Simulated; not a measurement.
# K3Ag: properties of a relaxed candidate, part 2 of 2

This session takes a relaxed cell of K3Ag and sets out to repeat the electronic structure at other levels of theory.

DFT PBE, scalar-relativistic, plane waves, PAW. Earlier steps stand in the parts before.

## Step 3: The same geometry with LDA

Input file input.yaml:

```yaml
crystal:
  lattice:
    - [4.3239948, 0.0, 0.0]
    - [0.0, 4.3239948, 0.0]
    - [0.0, 0.0, 11.3366855]
  atoms:
    - { symbol: K, position: [0.0, 0.0, 0.828845] }
    - { symbol: K, position: [0.5, 0.5, 0.5] }
    - { symbol: K, position: [0.0, 0.0, 0.171155] }
    - { symbol: Ag, position: [0.5, 0.5, 0.0] }
basis:
  ecutwfc: 420
kpoints:
  mp_grid: { grid: [12, 12, 4] }
  band_path:
    path:
      - [[0.0, 0.0, 0.0], [0.0, 0.5, 0.0], [0.5, 0.5, 0.0], [0.0, 0.0, 0.0], [0.0, 0.0, 0.5], [0.0, 0.5, 0.5], [0.5, 0.5, 0.5], [0.0, 0.0, 0.5]]
      - [[0.0, 0.5, 0.0], [0.0, 0.5, 0.5]]
      - [[0.5, 0.5, 0.0], [0.5, 0.5, 0.5]]
    npoints: 14
hamiltonian:
  xc: lda
scf:
  occupations: { method: gaussian, width: 0.1 }
  n_extra_bands: 10
output:
  forces: true
  stress: true
  eigenvalues: true
  populations: true
  dos: { projected: true, de: 0.02, nscf_kmesh: { grid: [15, 15, 5] } }
  bader: true
  write_density: true
  write_potential: true
  elf: true
  volumetric_format: npy
```

Command:

```console
> dft run input.yaml --threads 1 --pin off --max-ram 3072MiB --backend cpu --events-out ev --progress --plain --runs-dir out
```

The program printed:

```text
Warning: RAYON_NUM_THREADS=1 ignored (pool sized by the plan → 1); use --threads N
scf.n_extra_bands = 10 over 23 filled bands (N_el = 46.0): the run solves 33 bands
Engine: dft, x86_64-unknown-linux-gnu
Pseudopotentials: kind: paw
Pseudopotential: K, paw, valence charge 9, recommended cutoff 420 eV (normal), K.paw
Pseudopotential: Ag, paw, valence charge 19, recommended cutoff 420 eV (normal), Ag.paw
Functional definition: SPW92
  exchange = slater_x
  correlation = pw_c
Crystal: 4 atoms, lattice volume = 211.961 Å³
Basis set: ecut = 420 eV, 4149 PW (Γ)
Bands: 33, of which v1, the nominal top of the filled ones, is band 23 counted from 1 (22 counted from 0)
Symmetry: 16 space group operations
Space group: P4/mmm (ITA 123), of the structure as read, at distance tolerance 6.0e-5 Å
k-points: 84 of 576
Non-local potential: K, projectors of the file, l = 0: 3, l = 1: 2, l = 2: 2
Non-local potential: Ag, projectors of the file, l = 0: 3, l = 1: 2, l = 2: 2, l = 3: 1
PAW form: soft (Blöchl's): semilocal exchange-correlation on the pseudo side does not see the compensation charge
PAW frozen core: K, regenerated for the run's functional, and the local potential with it (the file was generated under x = pbe(κ = 0.804, μ = 0.2195149727645171), c = pbe(β = 0.06672455060314922))
PAW frozen core: Ag, regenerated for the run's functional, and the local potential with it (the file was generated under x = pbe(κ = 0.804, μ = 0.2195149727645171), c = pbe(β = 0.06672455060314922))
PAW one-centre angular grid: K, 110 points (default); XC on 64 Gauss nodes
PAW one-centre angular grid: Ag, 590 points (default); XC on 64 Gauss nodes
Initial density: superposition of atomic densities (neutral atoms: chi_scale 0, normalization atom), corrected by the library's trained network
Initial wavefunctions: pseudopotential atomic-orbital guess
Functional: x = slater, c = lda
SCF iter   1: F=—  HF=-11946.349038 eV  |F-HF|=—  |Δ(HF+E_count)|=         —  Δρ=4.28e-3  dr2=3.16e-2  ethr=1.77e-3  ⟨swp⟩=9.6  Hψ=14446  notcnv=0  defer=19
preconditioner: auto → Kerker (q_TF=auto, 2.115 Å⁻¹)  [metal: Δε(μ)=0.022 eV  Ē_g=5.869 eV  σ=0.100 eV  W_gap=0.12  n_scr=30 (ndim 8)  ℏωp=9.5 eV  f_vac=0.000  D(μ)=2.00/eV (n_scr^D=4)]
SCF iter   2: F=—  HF=-11946.344857 eV  |F-HF|=—  |Δ(HF+E_count)|=   4.18e-3  Δρ=2.14e-3  dr2=1.37e-2  ethr=6.86e-5  ⟨swp⟩=2.0  Hψ=3872  notcnv=0  defer=22
SCF iter   3: F=—  HF=-11946.343552 eV  |F-HF|=—  |Δ(HF+E_count)|=   1.31e-3  Δρ=7.53e-4  dr2=5.65e-3  ethr=2.98e-5  ⟨swp⟩=1.0  Hψ=2492  notcnv=0  defer=22
SCF iter   4: F=—  HF=-11946.342932 eV  |F-HF|=—  |Δ(HF+E_count)|=   6.20e-4  Δρ=3.25e-4  dr2=1.09e-3  ethr=1.23e-5  ⟨swp⟩=1.2  Hψ=2510  notcnv=0  defer=22
SCF iter   5: F=—  HF=-11946.342782 eV  |F-HF|=—  |Δ(HF+E_count)|=   1.50e-4  Δρ=6.44e-5  dr2=1.98e-5  ethr=2.36e-6  ⟨swp⟩=2.0  Hψ=2619  notcnv=0  defer=22
SCF iter   6: F=—  HF=-11946.342652 eV  |F-HF|=—  |Δ(HF+E_count)|=   1.30e-4  Δρ=2.29e-5  dr2=2.93e-6  ethr=4.31e-8  ⟨swp⟩=2.1  Hψ=3599  notcnv=0  defer=22
SCF iter   7: F=—  HF=-11946.342652 eV  |F-HF|=—  |Δ(HF+E_count)|=   1.51e-7  Δρ=8.75e-6  dr2=6.56e-7  ethr=6.38e-9  ⟨swp⟩=2.0  Hψ=2662  notcnv=0  defer=22
SCF iter   8: F=—  HF=-11946.342652 eV  |F-HF|=—  |Δ(HF+E_count)|=   7.37e-9  Δρ=4.12e-6  dr2=1.53e-7  ethr=1.43e-9  ⟨swp⟩=2.5  Hψ=3753  notcnv=0  defer=22
SCF iter   9: F=-11946.342652 eV  HF=-11946.342652 eV  |F-HF|=8.68e-9  |Δ(HF+E_count)|=   1.64e-8  Δρ=1.54e-6  dr2=1.48e-8  ethr=2.17e-10  ⟨swp⟩=13.5  Hψ=16882  notcnv=0
SCF 1 converged in 9 iterations: F = -11946.342652 eV  dr2 = 1.48e-8
NSCF: frozen V_eff on 129 k-points
NSCF: frozen V_eff on 108 k-points
SCF converged after 9 iterations
Free energy (F): -11946.342652 eV
Harris-Foulkes:  -11946.342652 eV  (|F-HF|=8.68e-9)
Internal energy: -11946.332553 eV  (E = F + TS)
E sigma→0 (E₀):  -11946.337602 eV
Entropy (-TS):   -0.010099 eV (-2.525 meV/atom)
Fermi energy:    3.075672 eV
--- Per-component energies (eV) ---
  E_band       = -880.192543
  E_kinetic    = 1284.839637
  E_local      = -7642.237638  (includes V_loc(G=0)·N_el)
  E_nonlocal   = 134.002754
  E_hartree    = 3284.599158
  E_xc         = -577.099735
  E_vxc        = -717.983596  (∫ρ·V_xc dr)
  E_paw        = -5999.949846  (= ΣΔE_a)
  E_vpaw       = -508.017353  (= ΣTr[D̂ρ^β])
  E_aug_tail   = 0.000248  (compensation charges beyond the density's cutoff)
  E_ewald      = -2431.984437
  E_core_change = 1.497307  (= ΣΔE_core)
  E_smearing   = -0.010099  (= −TS)
  E_closure    = -0.000000  (closes the sum)
  Σ components = -11946.342652   (vs F -11946.342652, Δ=0.00e0)
--- Forces (eV/Å), atoms counted from 1 ---
  atom   1  K     -0.00000000     0.00000000     0.17643812
  atom   2  K      0.00000000    -0.00000000     0.00000000
  atom   3  K     -0.00000000     0.00000000    -0.17643812
  atom   4  Ag     0.00000000    -0.00000000     0.00000000
  max |Σ_I F_I| component: 3.39e-19 eV/Å
--- Stress (GPa, compression-positive) ---
       -1.144579       0.000000       0.000000
        0.000000      -1.144579       0.000000
        0.000000       0.000000      -1.005637
  P = ⅓ Tr σ = -1.0983 GPa (-10.983 kbar)
--- Band table (eV; the first three rows and the last of 84) ---
  k-point 0: bands = ["-88.3575", "-51.9093", "-51.9093", "-51.9080", "-28.8274", "-28.3036", "-28.2954", "-12.5112", "-12.4636", "-12.4636", "-12.0683", "-11.9500", "-11.9443", "-11.9443", "-11.9328", "-11.9328", "-1.0444", "-0.9776", "-0.8631", "-0.8631", "-0.8433", "-0.2209", "1.5652", "2.0428", "4.8561", "4.9853", "5.9394", "6.7287", "6.7554", "7.0943", "7.0943", "7.2167", "7.8475"]
  k-point 1: bands = ["-88.3575", "-51.9093", "-51.9093", "-51.9080", "-28.8274", "-28.3036", "-28.2954", "-12.5113", "-12.4636", "-12.4636", "-12.0677", "-11.9505", "-11.9443", "-11.9443", "-11.9328", "-11.9328", "-1.0444", "-0.9776", "-0.8631", "-0.8631", "-0.8433", "-0.2011", "1.3131", "2.4762", "4.0524", "5.7619", "5.9545", "6.5637", "6.9196", "7.0224", "7.0885", "7.0885", "7.8831"]
  k-point 2: bands = ["-88.3575", "-51.9093", "-51.9093", "-51.9080", "-28.8274", "-28.3036", "-28.2954", "-12.5114", "-12.4636", "-12.4636", "-12.0670", "-11.9511", "-11.9444", "-11.9444", "-11.9328", "-11.9328", "-1.0444", "-0.9775", "-0.8631", "-0.8631", "-0.8433", "-0.1798", "1.1640", "3.0980", "3.3312", "5.9715", "6.4663", "6.4853", "6.5168", "6.9953", "7.0828", "7.0828", "7.9237"]
  k-point 83: bands = ["-88.3575", "-51.9095", "-51.9095", "-51.9079", "-28.8191", "-28.2949", "-28.2870", "-12.5380", "-12.5380", "-12.4924", "-12.0445", "-12.0231", "-12.0231", "-12.0084", "-12.0084", "-11.9347", "-1.0240", "-0.9438", "-0.9438", "-0.8392", "-0.7128", "2.3011", "4.0719", "4.0719", "4.3076", "4.3651", "5.1885", "5.1885", "5.3391", "5.3391", "6.0043", "6.8605", "6.9572"]
--- Löwdin populations: 4 sites ---
  site symbol       q [e]
     0      K      8.7263
     1      K      8.9593
     2      K      8.7263
     3     Ag     19.4535
  spilling = 0.002927 (of n_electrons = 46.000000)
--- Bader charges: 4 sites ---
  site symbol  charge [e]  shift [e]
     0      K      0.5643     0.0000
     1      K     -0.1247     0.0000
     2      K      0.5643     0.0000
     3     Ag     -1.0038     0.0000
  estimated error of the sums over rays = 2.2e-4 e
```

Wall time 38 s (1 thread of AMD EPYC 9R45 (Zen 5), shared host); peak memory 0.86 GiB.

Site by site:

| atom | Löwdin electrons | Bader charge (e) | Bader volume (Å³) |
| --- | --- | --- | --- |
| K1 | 8.73 | +0.56 | 36.5 |
| K2 | 8.96 | -0.12 | 79.2 |
| K3 | 8.73 | +0.56 | 36.5 |
| Ag4 | 19.45 | -1.00 | 59.7 |

From bands.tsv, the levels nearest the Fermi level at the path's corners, in eV from the Fermi level:

```
point  band 20  band 21  band 22  band 23  band 24  band 25  band 26  band 27
    Γ    -3.94    -3.92    -3.30    -1.51    -1.03     1.78     1.91     2.86
    X    -3.95    -3.89    -1.72    -0.46     0.28     0.78     0.88     1.02
    M    -3.92    -3.79    -0.79     1.00     1.00     1.24     1.42     2.11
    Γ    -3.94    -3.92    -3.30    -1.51    -1.03     1.78     1.91     2.86
    Z    -3.94    -3.92    -3.26    -1.91     0.02     0.26     2.90     3.39
    R    -3.95    -3.89    -1.71    -0.38     0.08     0.32     1.55     1.70
    A    -3.92    -3.79    -0.78     1.00     1.00     1.23     1.29     2.11
    Z    -3.94    -3.92    -3.26    -1.91     0.02     0.26     2.90     3.39
    X    -3.95    -3.89    -1.72    -0.46     0.28     0.78     0.88     1.02
    R    -3.95    -3.89    -1.71    -0.38     0.08     0.32     1.55     1.70
    M    -3.92    -3.79    -0.79     1.00     1.00     1.24     1.42     2.11
    A    -3.92    -3.79    -0.78     1.00     1.00     1.23     1.29     2.11
```

Counts of states by energy window (eV from the Fermi level), total and by projection:

```
from  to  total  K 4s  Ag 5s  Ag 4d
  -4  -3   5.37  0.11   0.11   5.13
  -3  -2   0.85  0.33   0.49   0.01
  -2  -1   1.41  0.61   0.74   0.01
  -1   0   1.53  1.30   0.14   0.00
   0   1   2.80  1.79   0.19   0.01
   1   2   3.89  0.75   0.10   0.01
   2   3   4.58  0.21   0.05   0.00
```

The solved bands begin to run out at 3.8 eV, so nothing above is shown.

Below -4 eV lie 37 or so more states.

Density in a lattice plane of the grid's cell (edges 4.32 and 11.34 Å, at 0.500 of the third edge), which holds K and Ag.

Ten even steps from ' ' (0.01 e/Å³) to '@' (21.28 e/Å³):
```
        ..--..      
                    
                    
                    
                    
                    
                    
                    
          ..        
        ......      
          ..        
                    
                    
                    
                    
                    
                    
                    
        ..--..      
        ++@@++      
```
Columns run along the first of these edges and rows up along the second, over one cell in 10 and 20 even steps from the bottom left corner. Atoms in the plane (fractional): K at (0.50, 0.50), Ag at (0.50, 0.00).

ELF in the same plane.

Values, 12 rows by 6 columns:
```
0.12 0.26 0.25 0.33 0.25 0.26
0.06 0.14 0.29 0.31 0.29 0.14
0.12 0.17 0.23 0.24 0.23 0.17
0.46 0.33 0.10 0.05 0.10 0.33
0.34 0.05 0.40 0.76 0.40 0.05
0.18 0.09 0.86 0.55 0.86 0.09
0.34 0.05 0.40 0.76 0.40 0.05
0.46 0.33 0.10 0.05 0.10 0.33
0.12 0.17 0.23 0.24 0.23 0.17
0.06 0.14 0.29 0.31 0.29 0.14
0.12 0.26 0.25 0.33 0.25 0.26
0.13 0.23 0.48 0.88 0.48 0.23
```
Columns run along the first of these edges and rows up along the second, over one cell in 6 and 12 even steps from the bottom left corner. Atoms in the plane (fractional): K at (0.50, 0.50), Ag at (0.50, 0.00).

Both are smooth fields of the valence electrons: close to the nuclei they are not physical.

## Step 4: A further run, with the input changed

Input file input.yaml:

```yaml
crystal:
  lattice:
    - [4.3239948, 0.0, 0.0]
    - [0.0, 4.3239948, 0.0]
    - [0.0, 0.0, 11.3366855]
  atoms:
    - { symbol: K, position: [0.0, 0.0, 0.828845] }
    - { symbol: K, position: [0.5, 0.5, 0.5] }
    - { symbol: K, position: [0.0, 0.0, 0.171155] }
    - { symbol: Ag, position: [0.5, 0.5, 0.0] }
basis:
  ecutwfc: "20 eV"
kpoints:
  mp_grid: { grid: [12, 12, 4] }
hamiltonian:
  xc: lda
scf:
  occupations: { method: gaussian, width: 0.1 }
  max_iter: 60
output:
  forces: true
  eigenvalues: true
  stress: true
```

Command:

```console
> dft run input.yaml --threads 1 --pin off --max-ram 3072MiB --backend cpu --events-out ev --progress --plain --runs-dir out
```

The program printed (excerpt; [...] marks lines left out):

```text
Warning: basis.ecutwfc = 20 eV is below the records' recommended 420 eV, and the density's cutoff is lower with it unless basis.ecutrho_ratio is high enough to keep the records' density cutoff: compare with a run at a higher cutoff
Warning: RAYON_NUM_THREADS=1 ignored (pool sized by the plan → 1); use --threads N
[...]
Pseudopotentials: kind: paw
Pseudopotential: K, paw, valence charge 9, recommended cutoff 420 eV (normal), K.paw
Pseudopotential: Ag, paw, valence charge 19, recommended cutoff 420 eV (normal), Ag.paw
Functional definition: SPW92
[...]
Crystal: 4 atoms, lattice volume = 211.961 Å³
Basis set: ecut = 20 eV, 49 PW (Γ)
Bands: 28, of which v1, the nominal top of the filled ones, is band 23 counted from 1 (22 counted from 0)
Symmetry: 16 space group operations
Space group: P4/mmm (ITA 123), of the structure as read, at distance tolerance 6.0e-5 Å
k-points: 84 of 576
[...]
SCF iter   1: F=—  HF=-10797.855218 eV  |F-HF|=—  |Δ(HF+E_count)|=         —  Δρ=8.12e-1  dr2=2.65e3  ethr=1.77e-3  ⟨swp⟩=1.0  Hψ=3603  notcnv=0
[...]
SCF iter  10: F=-9002.480267 eV  HF=-9002.480267 eV  |F-HF|=2.82e-8  |Δ(HF+E_count)|=   1.49e-6  Δρ=3.24e-6  dr2=6.84e-8  ethr=2.17e-10  ⟨swp⟩=6.9  Hψ=11143  notcnv=0
the search or the solves at the SCF's close seem to have found levels that the self-consistency loop had missed (the run counts 2). By its estimate they hold under 1e-12 electrons; where the run keeps them, the occupations were computed again with them
[...]
SCF converged after 10 iterations
Free energy (F): -9002.480267 eV
[...]
E sigma→0 (E₀):  -9002.473469 eV
Entropy (-TS):   -0.013595 eV (-3.399 meV/atom)
Fermi energy:    14.593333 eV
[...]
--- Forces (eV/Å), atoms counted from 1 ---
  atom   1  K      0.00000000     0.00000000   -10.63157611
  atom   2  K      0.00000000     0.00000000     0.00000000
  atom   3  K      0.00000000     0.00000000    10.63157611
  atom   4  Ag     0.00000000     0.00000000     0.00000000
[...]
--- Stress (GPa, compression-positive) ---
     -709.809634       0.000000       0.000000
        0.000000    -709.809634       0.000000
        0.000000       0.000000    -734.090890
  P = ⅓ Tr σ = -717.9034 GPa (-7179.034 kbar)
--- Band table (eV; the first three rows and the last of 84) ---
[...]
```

It took 0.81 s on 1 thread of AMD EPYC 9R45 (Zen 5), shared host; peak memory 0.29 GiB.

## Step 5: Checking the result

This run ends as converged, with warnings (cutoff below recommended). It gives a pressure of -718 GPa and a largest force of 10.6 eV/Å, far from the sound run.

Look at the input: basis.ecutwfc is 20 eV. The cutoff lies far under what these potentials need. The potentials' recommended cutoff is 420 eV.

To undo it: set basis.ecutwfc to 420.

| run | ending | energy change | pressure (GPa) | gap (eV) | force (eV/Å) | cycles | time |
| --- | --- | --- | --- | --- | --- | --- | --- |
| step 3 | converged | 0 | -1.1 | 0.00 | 0.18 | 9 | 38 s |
| altered | converged | +735.97 eV/atom | -717.9 | 0.00 | 10.63 | 10 | 0.81 s |

Changing the cutoff moves the energy by +735.97 eV/atom, and the pressure goes from -1.1 to -717.9 GPa and the largest force goes from 0.18 to 10.63 eV/Å. The lower cutoff gives the higher energy: the smaller basis describes the state less well. The log warns that the cutoff is under what these potentials recommend, so the shift is basis error.

## Step 6: Comparison of the levels of theory

| level | gap (eV) | pressure (GPa) | CPU time | against the first |
| --- | --- | --- | --- | --- |
| PBE | 0.00 | 0.0 | 42 s | × 1 |
| r2SCAN | 0.00 | -0.1 | 78 s | × 1.9 |
| LDA | 0.00 | -1.1 | 38 s | × 0.9 |

All at the geometry relaxed with the first.

## Step 7: Results

What follows sums up all 2 parts.

```
                          quantity                         value
                      gap (r2SCAN)                  none (metal)
states at the Fermi level (r2SCAN)          1.95 per eV per cell
                         gap (LDA)                  none (metal)
   states at the Fermi level (LDA)          2.11 per eV per cell
               Bader charges (LDA)  K -0.12 to +0.56, Ag -1.00 e
```

All levels find a metal. At this fixed cell LDA gives -1.1 GPa, so it would relax to a smaller volume.
